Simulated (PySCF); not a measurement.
# C₂Cl₂N₂S₂Zr: NMR shieldings

Wanted: NMR shieldings for C₂Cl₂N₂S₂Zr (`S=C=[N][Zr]([Cl])([Cl])[N]=C=S`).

Computed with PySCF 2.14.0 and routines of our own; the level stands in each step. Atoms count from 0.

## 1. The system as given

9 atoms, charge 0, multiplicity 1; geometry from: GFN2-xTB.

## 2. Relaxing the molecule at PBE0-D3(BJ)/def2-SVP

The job: settings as JSON, then the geometry in Å.

```
{"job": {"xc": "PBE0", "basis": "def2-SVP", "d3": "d3bj", "grid": 1, "maxiter": 30, "shake": 0.03, "kind": "geom"}, "charge": 0, "multiplicity": 1}
Zr    -0.664970    -0.063300    -0.491670
N     -0.865760     0.005050     1.507800
C     -0.895590    -0.018670     2.687300
S     -0.738190    -0.048540     4.258190
N      1.112270    -0.036860    -1.357590
C      2.237390     0.004280    -1.740380
S      3.735580    -0.004690    -2.277750
Cl    -1.838730     1.794780    -1.351610
Cl    -1.949260    -1.701500    -1.259940
```

Command:

```sh
$ OMP_NUM_THREADS=1 python heavy_run.py task.json out
```

This one command runs all jobs of the session in turn.

Standard output:

```text
step   0  E = -1948.34712568  max force = 0.063153
step   1  E = -1948.35869771  max force = 0.015874
step   2  E = -1948.36125307  max force = 0.005869
step   3  E = -1948.36212974  max force = 0.006893
step   4  E = -1948.36231589  max force = 0.002810
step   5  E = -1948.36236035  max force = 0.001157
step   6  E = -1948.36234434  max force = 0.005486
step   7  E = -1948.36239172  max force = 0.003828
step   8  E = -1948.36243877  max force = 0.002666
step   9  E = -1948.36247099  max force = 0.001909
step  10  E = -1948.36249251  max force = 0.001287
step  11  E = -1948.36250637  max force = 0.000801
step  12  E = -1948.36251470  max force = 0.000541
step  13  E = -1948.36251727  max force = 0.000516
step  14  E = -1948.36251828  max force = 0.000508
step  15  E = -1948.36251872  max force = 0.000506
step  16  E = -1948.36251892  max force = 0.000504
step  17  E = -1948.36251902  max force = 0.000504
step  18  E = -1948.36251907  max force = 0.000504
step  19  E = -1948.36251910  max force = 0.000504
step  20  E = -1948.36251913  max force = 0.000504
step  21  E = -1948.36251916  max force = 0.000504
step  22  E = -1948.36251919  max force = 0.000504
step  23  E = -1948.36251922  max force = 0.000504
step  24  E = -1948.36251925  max force = 0.000504
step  25  E = -1948.36251928  max force = 0.000504
step  26  E = -1948.36251931  max force = 0.000504
step  27  E = -1948.36251934  max force = 0.000503
step  28  E = -1948.36251937  max force = 0.000503
step  29  E = -1948.36251939  max force = 0.000503
step  30  E = -1948.36251942  max force = 0.000503
optimisation not converged
```

Wall time 7.4 min (1 thread of Intel Xeon at 2.60GHz, shared host); peak memory 0.69 GiB.

The steps of the relaxation:

```csv
step,energy from step 0 (eV),largest force component (eV/Å)
0,0.0000,3.2475
1,-0.3149,0.8163
2,-0.3844,0.3018
3,-0.4083,0.3545
4,-0.4133,0.1445
5,-0.4146,0.0595
6,-0.4141,0.2821
7,-0.4154,0.1968
8,-0.4167,0.1371
9,-0.4176,0.0982
10,-0.4182,0.0662
11,-0.4185,0.0412
12,-0.4188,0.0278
13,-0.4188,0.0265
14,-0.4189,0.0261
15,-0.4189,0.0260
16,-0.4189,0.0259
17,-0.4189,0.0259
18,-0.4189,0.0259
19,-0.4189,0.0259
20,-0.4189,0.0259
21,-0.4189,0.0259
22,-0.4189,0.0259
23,-0.4189,0.0259
24,-0.4189,0.0259
25,-0.4189,0.0259
26,-0.4189,0.0259
27,-0.4189,0.0259
28,-0.4189,0.0259
29,-0.4189,0.0259
30,-0.4189,0.0259
```

Close pairs (by a distance rule), those that changed most:

```csv
bond,before (Å),after (Å),change (Å)
Zr0–Cl8,2.219,2.335,+0.116
Zr0–N4,1.977,2.022,+0.045
N1–C2,1.180,1.208,+0.028
Zr0–Cl7,2.360,2.333,-0.027
C5–S6,1.592,1.566,-0.026
N4–C5,1.189,1.208,+0.019
C2–S3,1.579,1.566,-0.013
Zr0–N1,2.011,2.020,+0.009
```

The next job starts from the end point, and lists it.

The optimisation stopped before it met its thresholds, so this geometry is not quite a stationary point, and what follows inherits that.

```csv
at the end point,value
point group (found at 0.08 Å tolerance),C2
"rotational constants (GHz, main isotopes)","0.543, 0.352, 0.273"
dipole moment (D),0.51
```

## 3. NMR shieldings: PBE0/pcSseg-1 Zr:us-x2c-TZVPall-2c S:us-pcSseg-1, spin–orbit

The job: settings as JSON, then the geometry in Å.

```
{"job": {"kind": "hnmr", "xc": "PBE0", "basis": {"default": "pcSseg-1", "Zr": "us-x2c-TZVPall-2c", "S": "us-pcSseg-1", "Cl": "us-pcSseg-1"}, "rel": "so"}, "charge": 0, "multiplicity": 1}
Zr    -0.828778    -0.037625    -0.610037
N     -0.798184     0.125808     1.402858
C     -0.767787     0.138357     2.610379
S     -0.728630     0.146929     4.175412
N      1.093332    -0.110256    -1.234506
C      2.247545    -0.091787    -1.591070
S      3.743378    -0.065662    -2.053416
Cl    -1.847740     1.822580    -1.581757
Cl    -1.980397    -1.997793    -1.143512
```

Method: PBE0/pcSseg-1 Zr:us-x2c-TZVPall-2c S:us-pcSseg-1 Cl:us-pcSseg-1 GIAO NMR shielding, X2C with spin-orbit coupling, screened-nuclear two-electron part, Gaussian nuclei, gas phase.

Standard output:

```text
spin-free SCF
coarse grid: 54072 points
cycle   1  E = -5505.0454302328  dE =  1.025e+00  |g| = 7.488e-01  |ddm| = 2.793e+01
cycle   2  E = -5504.6386004276  dE =  4.068e-01  |g| = 1.577e+00  |ddm| = 1.514e+00
cycle   3  E = -5505.1536422360  dE = -5.150e-01  |g| = 2.738e-01  |ddm| = 1.105e+00
cycle   4  E = -5505.1640061896  dE = -1.036e-02  |g| = 1.734e-01  |ddm| = 3.376e-01
cycle   5  E = -5505.1714855027  dE = -7.479e-03  |g| = 5.641e-02  |ddm| = 1.643e-01
cycle   6  E = -5505.1721927146  dE = -7.072e-04  |g| = 1.531e-02  |ddm| = 5.333e-02
cycle   7  E = -5505.1722534390  dE = -6.072e-05  |g| = 2.865e-03  |ddm| = 1.527e-02
cycle   8  E = -5505.1722558401  dE = -2.401e-06  |g| = 8.531e-04  |ddm| = 3.650e-03
final grid: 105792 points
cycle   9  E = -5505.1714873056  dE = -4.904e-07  |g| = 1.273e-03  |ddm| = 2.424e-03
cycle  10  E = -5505.1714870051  dE =  3.005e-07  |g| = 1.459e-03  |ddm| = 2.477e-03
cycle  11  E = -5505.1714874864  dE = -4.812e-07  |g| = 5.779e-04  |ddm| = 1.824e-03
cycle  12  E = -5505.1714875578  dE = -7.143e-08  |g| = 2.972e-04  |ddm| = 6.900e-04
cycle  13  E = -5505.1714875779  dE = -2.005e-08  |g| = 9.427e-05  |ddm| = 2.687e-04
cycle  14  E = -5505.1714875802  dE = -2.385e-09  |g| = 9.590e-06  |ddm| = 7.676e-05
converged SCF energy = -5505.1714875802
two-component SCF
cycle   1  E = -5505.0102616214  dE = -5.505e+03  |FDS-SDF| = 1.742e+01
cycle   2  E = -5505.3622732442  dE = -3.520e-01  |FDS-SDF| = 1.502e-01
cycle   3  E = -5505.3624325792  dE = -1.593e-04  |FDS-SDF| = 4.126e-03
cycle   4  E = -5505.3624357140  dE = -3.135e-06  |FDS-SDF| = 2.119e-03
cycle   5  E = -5505.3624361274  dE = -4.134e-07  |FDS-SDF| = 8.770e-04
cycle   6  E = -5505.3624363060  dE = -1.786e-07  |FDS-SDF| = 5.585e-04
cycle   7  E = -5505.3624364104  dE = -1.044e-07  |FDS-SDF| = 1.931e-04
cycle   8  E = -5505.3624364218  dE = -1.145e-08  |FDS-SDF| = 8.779e-05
converged, E = -5505.3624364218

Field gradients (au) and densities at the nuclei (bohr^-3)
atom        Vxx        Vyy        Vzz        centre      nuclear mean
  0 Zr    -0.0734    -0.3863     0.4597      67656.076      67512.105
  1 N     -0.0030    -0.0081     0.0111        186.184        186.184
  2 C      0.2282     0.2313    -0.4596        114.866        114.866
  3 S     -0.8258    -0.8316     1.6573       2690.890       2690.820
  4 N     -0.0032    -0.0072     0.0104        186.183        186.183
  5 C      0.2283     0.2313    -0.4596        114.866        114.866
  6 S     -0.8265    -0.8342     1.6608       2690.890       2690.820
  7 Cl    -0.2651    -0.2811     0.5462       3266.626       3266.525
  8 Cl    -0.2706    -0.2815     0.5521       3266.626       3266.525
without picture change
  0 Zr                           0.4772                    117509.297

Core orbital energies (eV)
atom   shell        mean    spread
  0 Zr 1s       -17875.576   0.000
  0 Zr 2s        -2496.832   0.000
  0 Zr 3s         -418.687   0.000
  0 Zr 4s          -59.816   0.000
  0 Zr 2p1/2     -2283.575   0.000
  0 Zr 2p3/2     -2197.879   0.002
  0 Zr 3p1/2      -338.963   0.000
  0 Zr 3p3/2      -325.114   0.006
  0 Zr 4p1/2       -37.778   0.000
  0 Zr 4p3/2       -35.992   0.009
  0 Zr 3d3/2      -184.647   0.007
  0 Zr 3d5/2      -182.180   0.008
  3 S  1s        -2430.823   0.000
  3 S  2s         -220.017   0.000
  3 S  3s          -21.002   0.000
  3 S  2p1/2      -163.352   0.000
  3 S  2p3/2      -162.097   0.115
  6 S  1s        -2430.818   0.000
  6 S  2s         -220.012   0.000
  6 S  3s          -20.995   0.000
  6 S  2p1/2      -163.347   0.000
  6 S  2p3/2      -162.092   0.115
  7 Cl 1s        -2777.607   0.000
  7 Cl 2s         -261.455   0.000
  7 Cl 3s          -23.506   0.000
  7 Cl 2p1/2      -199.114   0.000
  7 Cl 2p3/2      -197.441   0.039
  8 Cl 1s        -2777.600   0.000
  8 Cl 2s         -261.447   0.000
  8 Cl 3s          -23.494   0.000
  8 Cl 2p1/2      -199.107   0.000
  8 Cl 2p3/2      -197.433   0.039

vertical triplet (scalar unrestricted SCF): 3.521 eV

Shielding tensors (ppm)
atom      isotropic    diamagn.    paramagn.     s11        s22        s33       span
  0 Zr     1552.59     3542.51    -1989.92    1295.46    1552.95    1809.36     513.90
  1 N        13.35      334.01     -320.66    -143.16    -140.38     323.59     466.75
  2 C        31.56      265.29     -233.73     -92.44     -92.18     279.29     371.73
  3 S       737.62     1041.35     -303.73     616.46     617.05     979.34     362.89
  4 N        13.67      334.09     -320.42    -143.21    -139.69     323.91     467.12
  5 C        31.54      265.24     -233.70     -92.56     -92.26     279.44     372.00
  6 S       737.96     1041.33     -303.37     616.35     617.59     979.95     363.60
  7 Cl      402.96     1130.74     -727.78      82.60     102.22    1024.06     941.46
  8 Cl      404.58     1130.74     -726.17      85.39     102.93    1025.41     940.02
```

Run time: 7.1 min. Hardware: 1 thread of Intel Xeon at 2.60GHz, shared host; peak memory 2 GiB.

From this job:

```csv
quantity,value
energy from spin-orbit coupling,-0.1909 Eh
```

The fields below are evaluated on a grid from the run's orbitals.

Frontier orbitals at PBE0/us-x2c-TZVPall-2c+us-pcSseg-1+pcSseg-1, with the share of their density that lies nearest to each atom:

```csv
orbital,energy (eV),lies on
HOMO,-8.00,"S3, S6 about 31 % each; N1, N4 about 14 % each"
LUMO,-3.16,"Zr0 48 %; C2, C5 about 9 % each; S3, S6 about 8 % each"
```

ELF in a plane through or near 7 of the atoms.

Ten even steps from ' ' (0.00) to '@' (0.91):
```
                                                        
                                                        
          ..::..                        ..::..          
      ..--**##**==                  ..==####**--..      
      --##@@@@@@**::                ::**@@@@@@##--      
    --##@@==++%%**::                ::**%%--==@@##--    
    ++@@##**++**##==::            ::==%%++**++%%@@++    
  ..**@@@@==::@@++****==--    --==****++@@--++@@@@**..  
    ==##%%%%%%##++%%%%%%##....##%%%%%%::##%%%%%%##==    
    ::==++==++**##%%==####..  ##**--%%##**++==++==..    
        ......--++%%##@@--**##::@@%%%%++::......        
              ..--%%@@++**==::**==%%%%--                
                ..--::..%%++--@@  ..--..                
                        ::**++--                        
                                                        
                                                        
                                                        
                                                        
                                                        
                                                        
```
The map spans 12.9 Å across and 10.0 Å up, centred on the molecule. Atoms in the plane (x, y in Å): Zr0 (0.0, -1.0), N1 (1.6, 0.2), C2 (2.6, 0.9), S3 (3.8, 1.8), N4 (-1.6, 0.2), C5 (-2.6, 0.9), S6 (-3.8, 1.8).

log10 of the density (e/Å³) in the same plane.

Values, 10 rows by 14 columns:
```
-3.4 -3.4 -3.7 -4.0 -4.0 -4.0 -4.0 -4.0 -4.0 -4.0 -4.0 -4.0 -4.0 -4.0
-3.7 -3.3 -2.4 -2.1 -2.5 -3.7 -4.0 -4.0 -4.0 -3.0 -2.2 -2.2 -2.8 -3.6
-3.6 -2.0 -0.9 -0.5 -1.3 -2.4 -3.8 -4.0 -2.9 -1.8 -0.7 -0.5 -1.5 -2.9
-3.0 -1.3  0.0  1.3 -0.3 -1.3 -2.2 -2.6 -1.7 -0.8  0.1  1.4 -0.6 -2.3
-3.1 -1.7 -0.8 -0.2  1.5  0.3 -0.7 -1.2  0.0  0.4  0.1 -0.5 -1.3 -2.6
-2.9 -2.9 -2.1 -1.5 -0.6  0.4 -0.1  0.2  0.3  0.1 -1.1 -1.9 -2.5 -3.7
-3.2 -3.7 -3.8 -2.9 -1.8 -1.1  0.4  1.2 -0.8 -1.4 -2.4 -3.5 -4.0 -4.0
-3.9 -4.0 -4.0 -4.0 -3.2 -2.1 -1.1 -0.9 -1.6 -2.5 -3.7 -4.0 -4.0 -4.0
-4.0 -4.0 -4.0 -4.0 -4.0 -2.7 -1.8 -1.7 -2.2 -3.2 -4.0 -4.0 -4.0 -4.0
-4.0 -4.0 -4.0 -4.0 -4.0 -3.9 -3.1 -3.0 -3.5 -4.0 -4.0 -4.0 -4.0 -4.0
```
The map spans 12.9 Å across and 10.0 Å up, centred on the molecule. Atoms in the plane (x, y in Å): Zr0 (0.0, -1.0), N1 (1.6, 0.2), C2 (2.6, 0.9), S3 (3.8, 1.8), N4 (-1.6, 0.2), C5 (-2.6, 0.9), S6 (-3.8, 1.8).

On the surface of density 0.002 e/bohr³ the electrostatic potential runs from -0.15 V near Cl8 to 2.50 V near Zr0.

## 4. NMR shieldings: PBE0/pcSseg-1 Zr:us-x2c-TZVPall-2c S:us-pcSseg-1, spin-free

The job, as its differences from that of step 3:

```diff
@@ -1,2 +1,2 @@
-{"job": {"kind": "hnmr", "xc": "PBE0", "basis": {"default": "pcSseg-1", "Zr": "us-x2c-TZVPall-2c", "S": "us-pcSseg-1", "Cl": "us-pcSseg-1"}, "rel": "so"}, "charge": 0, "multiplicity": 1}
+{"job": {"kind": "hnmr", "xc": "PBE0", "basis": {"default": "pcSseg-1", "Zr": "us-x2c-TZVPall-2c", "S": "us-pcSseg-1", "Cl": "us-pcSseg-1"}, "rel": "sf"}, "charge": 0, "multiplicity": 1}
 Zr    -0.828778    -0.037625    -0.610037
```

With the program's defaults for keys left out, this is: PBE0/pcSseg-1 Zr:us-x2c-TZVPall-2c S:us-pcSseg-1 Cl:us-pcSseg-1 GIAO NMR shielding, spin-free X2C, Gaussian nuclei, gas phase.

Standard output:

```text
spin-free SCF
coarse grid: 54072 points
cycle   1  E = -5505.0454302328  dE =  1.025e+00  |g| = 7.488e-01  |ddm| = 2.793e+01
cycle   2  E = -5504.6386004276  dE =  4.068e-01  |g| = 1.577e+00  |ddm| = 1.514e+00
cycle   3  E = -5505.1536422360  dE = -5.150e-01  |g| = 2.738e-01  |ddm| = 1.105e+00
cycle   4  E = -5505.1640061896  dE = -1.036e-02  |g| = 1.734e-01  |ddm| = 3.376e-01
cycle   5  E = -5505.1714855027  dE = -7.479e-03  |g| = 5.641e-02  |ddm| = 1.643e-01
cycle   6  E = -5505.1721927146  dE = -7.072e-04  |g| = 1.531e-02  |ddm| = 5.333e-02
cycle   7  E = -5505.1722534390  dE = -6.072e-05  |g| = 2.865e-03  |ddm| = 1.527e-02
cycle   8  E = -5505.1722558401  dE = -2.401e-06  |g| = 8.531e-04  |ddm| = 3.650e-03
final grid: 105792 points
cycle   9  E = -5505.1714873056  dE = -4.904e-07  |g| = 1.273e-03  |ddm| = 2.424e-03
cycle  10  E = -5505.1714870051  dE =  3.005e-07  |g| = 1.459e-03  |ddm| = 2.477e-03
cycle  11  E = -5505.1714874864  dE = -4.812e-07  |g| = 5.779e-04  |ddm| = 1.824e-03
cycle  12  E = -5505.1714875578  dE = -7.143e-08  |g| = 2.972e-04  |ddm| = 6.900e-04
cycle  13  E = -5505.1714875779  dE = -2.005e-08  |g| = 9.427e-05  |ddm| = 2.687e-04
cycle  14  E = -5505.1714875802  dE = -2.385e-09  |g| = 9.590e-06  |ddm| = 7.676e-05
converged SCF energy = -5505.1714875802
check of the scalar solution
cycle   1  E = -5505.1714875802  dE = -5.505e+03  |FDS-SDF| = 1.437e+00
cycle   2  E = -5505.1716567534  dE = -1.692e-04  |FDS-SDF| = 8.723e-04
cycle   3  E = -5505.1716567534  dE = -7.094e-11  |FDS-SDF| = 2.731e-05
converged, E = -5505.1716567534

Field gradients (au) and densities at the nuclei (bohr^-3)
atom        Vxx        Vyy        Vzz        centre      nuclear mean
  0 Zr    -0.0734    -0.3862     0.4596      67640.263      67496.293
  1 N     -0.0030    -0.0080     0.0110        186.184        186.184
  2 C      0.2282     0.2313    -0.4596        114.866        114.866
  3 S     -0.8258    -0.8316     1.6574       2690.900       2690.831
  4 N     -0.0032    -0.0071     0.0103        186.183        186.183
  5 C      0.2283     0.2313    -0.4596        114.866        114.866
  6 S     -0.8266    -0.8343     1.6608       2690.900       2690.830
  7 Cl    -0.2647    -0.2807     0.5454       3266.642       3266.541
  8 Cl    -0.2701    -0.2811     0.5512       3266.642       3266.541
without picture change
  0 Zr                           0.4775                    117511.128

Core orbital energies (eV)
atom   shell        mean    spread
  0 Zr 1s       -17876.022   0.000
  0 Zr 2s        -2496.918   0.000
  0 Zr 3s         -418.706   0.000
  0 Zr 4s          -59.820   0.000
  0 Zr 2p        -2225.818   0.003
  0 Zr 3p         -329.630   0.010
  0 Zr 4p          -36.574   0.017
  0 Zr 3d         -183.173   0.010
  3 S  1s        -2430.822   0.000
  3 S  2s         -220.017   0.000
  3 S  3s          -21.001   0.000
  3 S  2p         -162.515   0.181
  6 S  1s        -2430.818   0.000
  6 S  2s         -220.012   0.000
  6 S  3s          -20.995   0.000
  6 S  2p         -162.510   0.181
  7 Cl 1s        -2777.605   0.000
  7 Cl 2s         -261.454   0.000
  7 Cl 3s          -23.506   0.000
  7 Cl 2p         -197.997   0.060
  8 Cl 1s        -2777.599   0.000
  8 Cl 2s         -261.447   0.000
  8 Cl 3s          -23.494   0.000
  8 Cl 2p         -197.990   0.060

Shielding tensors (ppm)
atom      isotropic    diamagn.    paramagn.     s11        s22        s33       span
  0 Zr     1177.54     3759.81    -2582.27     926.10    1179.73    1426.80     500.70
  1 N        23.00      333.58     -310.58    -128.98    -125.49     323.48     452.45
  2 C        31.42      265.15     -233.73     -92.53     -92.20     279.01     371.54
  3 S       713.83     1057.17     -343.34     591.36     592.06     958.08     366.73
  4 N        23.39      333.67     -310.28    -128.93    -124.68     323.78     452.71
  5 C        31.42      265.10     -233.69     -92.64     -92.26     279.15     371.80
  6 S       714.16     1057.16     -343.00     591.35     592.44     958.69     367.34
  7 Cl      370.28     1149.61     -779.33      48.10      68.44     994.30     946.20
  8 Cl      371.86     1149.61     -777.76      50.74      69.15     995.68     944.94
```

Run time: 2 min. Hardware: 1 thread of Intel Xeon at 2.60GHz, shared host; peak memory 1.5 GiB.

## 5. Shieldings side by side

```csv
run,Zr0,Cl8,Cl7,S6,S3,N4,N1,time
"step 3, PBE0/pcSseg-1 Zr:us-x2c-TZVPall-2c S:us-pcSseg-1, spin–orbit",1552.6,404.6,403.0,738.0,737.6,13.7,13.3,7.1 min
"step 4, PBE0/pcSseg-1 Zr:us-x2c-TZVPall-2c S:us-pcSseg-1, spin-free",1177.5,371.9,370.3,714.2,713.8,23.4,23.0,2 min
```

## 6. Outcome

| quantity | value |
| --- | --- |
| point group | C2 |
| rotational constants (main isotopes) | 0.54, 0.35, 0.27 GHz |
| energy from spin-orbit coupling (step 3, PBE0/pcSseg-1 Zr:us-x2c-TZVPall-2c S:us-pcSseg-1, spin–orbit) | -0.1909 Eh |
| shieldings (step 3, PBE0/pcSseg-1 Zr:us-x2c-TZVPall-2c S:us-pcSseg-1, spin–orbit) | Zr0 1552.6, N1 13.3, C2 31.6, S3 737.6, N4 13.7, C5 31.5, S6 738.0, Cl7 403.0, Cl8 404.6 ppm |
| potential on the surface of density 0.002 e/bohr³, 1st and 99th percentile | -0.15 V and 2.50 V |
| shieldings (step 4, PBE0/pcSseg-1 Zr:us-x2c-TZVPall-2c S:us-pcSseg-1, spin-free) | Zr0 1177.5, N1 23.0, C2 31.4, S3 713.8, N4 23.4, C5 31.4, S6 714.2, Cl7 370.3, Cl8 371.9 ppm |

The start of the PBE0/def2-SVP relaxation was shaken at random by about 0.03 Å, so part of the energy gained, and of the first lengths quoted, undoes that. Over 30 steps the energy fell by 0.419 eV; of the close pairs, Zr0–Cl8 changed most, 2.219 to 2.335 Å. No frequency check was run at this level, so the end point may be a saddle. A contracted two-component basis is stiff near heavy nuclei, so the absolute shieldings of the heavy atoms from it are rough. At PBE0/us-x2c-TZVPall-2c+us-pcSseg-1+pcSseg-1, counted by nearest atom on the grid, the HOMO lies on S3, S6 about 31 % each; N1, N4 about 14 % each, the LUMO on Zr0 48 %; C2, C5 about 9 % each. Zr0 moves most between the runs, by 375 ppm; the labels say what changes from run to run.
